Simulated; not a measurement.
I need a rigid scan of one bond length of C2H5NSi, SMILES [SiH3]C1=NC1. Use the Python package of the program (0.2.0). Settings (for the species named): PBE, def2-SVP basis, multiplicity 1.

```xyz
9

Si   -0.2733    1.0904   -0.7244
C     0.3392   -0.1150    0.2768
N     1.2766   -0.4002    1.0378
C     0.2824   -1.4084    0.7853
H    -1.5902    0.6907   -1.3958
H    -0.6645    2.3998   -0.0035
H     0.5958    1.5322   -1.8575
H     0.5560   -2.2487    0.1878
H    -0.4334   -1.5872    1.6764
```

Script `run_scan.py`:
```python
"""Stretching a bond of C2H5NSi, the rest held rigid."""

import dft as az
import numpy as np

GEOMETRY = """
Si   -0.27330    1.09040   -0.72440
C     0.33920   -0.11500    0.27680
N     1.27660   -0.40020    1.03780
C     0.28240   -1.40840    0.78530
H    -1.59020    0.69070   -1.39580
H    -0.66450    2.39980   -0.00350
H     0.59580    1.53220   -1.85750
H     0.55600   -2.24870    0.18780
H    -0.43340   -1.58720    1.67640
"""


def main() -> None:
    mol = az.Crystal.molecule()
    for line in GEOMETRY.strip().splitlines():
        symbol, *xyz = line.split()
        mol = mol.atom(symbol, [float(v) for v in xyz])

    symbols = [site.symbol for site in mol.cartesian_sites]
    start = np.array([site.position_ang for site in mol.cartesian_sites])
    axis = (start[0] - start[1]) / np.linalg.norm(start[0] - start[1])
    moving = [0, 4, 5, 6]
    lengths, energies = [1.43, 1.55, 1.68, 1.85, 2.1, 2.52, 3.03, 3.7], []
    for length in lengths:
        xyz = start.copy()
        xyz[moving] += (length - np.linalg.norm(start[0] - start[1])) * axis
        point = az.Crystal.molecule()
        for symbol, place in zip(symbols, xyz):
            point = point.atom(symbol, place.tolist())
        model = (
            point.calculation()
            .basis(gaussian="def2-SVP")  # the orbital basis, by name
            .functional("pbe")
            .spin("collinear")
        )
        r = model.run(threads=1).report
        energies.append(r["free_energy_ev"])
        print(f"r = {length:6.3f} A  E = {energies[-1]:.5f} eV  <S^2> = {abs(r['mean_field']['state']['spin_squared']):.3f}")

    print("energy above the lowest point (eV):", [round(e - min(energies), 3) for e in energies])


if __name__ == "__main__":
    main()
```

```console
$ python run_scan.py
r =  1.430 A  E = -11502.58076 eV  <S^2> = 0.000
r =  1.550 A  E = -11504.74859 eV  <S^2> = 0.000
r =  1.680 A  E = -11505.89947 eV  <S^2> = 0.000
r =  1.850 A  E = -11506.34982 eV  <S^2> = 0.000
r =  2.100 A  E = -11506.02105 eV  <S^2> = 0.000
r =  2.520 A  E = -11504.79255 eV  <S^2> = 0.000
r =  3.030 A  E = -11503.50632 eV  <S^2> = 0.000
r =  3.700 A  E = -11502.60965 eV  <S^2> = 0.641
energy above the lowest point (eV): [3.769, 1.601, 0.45, 0.0, 0.329, 1.557, 2.843, 3.74]
```

Caveats:
- Total energies depend on the basis set; only differences at equal settings carry meaning.
- The rest of the molecule is held rigid at a force-field or estimated start geometry, and the basis set is modest; single-reference methods fail as a bond breaks.
- The expectation value of S² is noticeably off S(S+1) in at least one run, so that state is spin-contaminated.
- It ran for 33 s on 1 thread of Arm Neoverse V1, with other jobs on the host, peak memory 0.24 GiB.
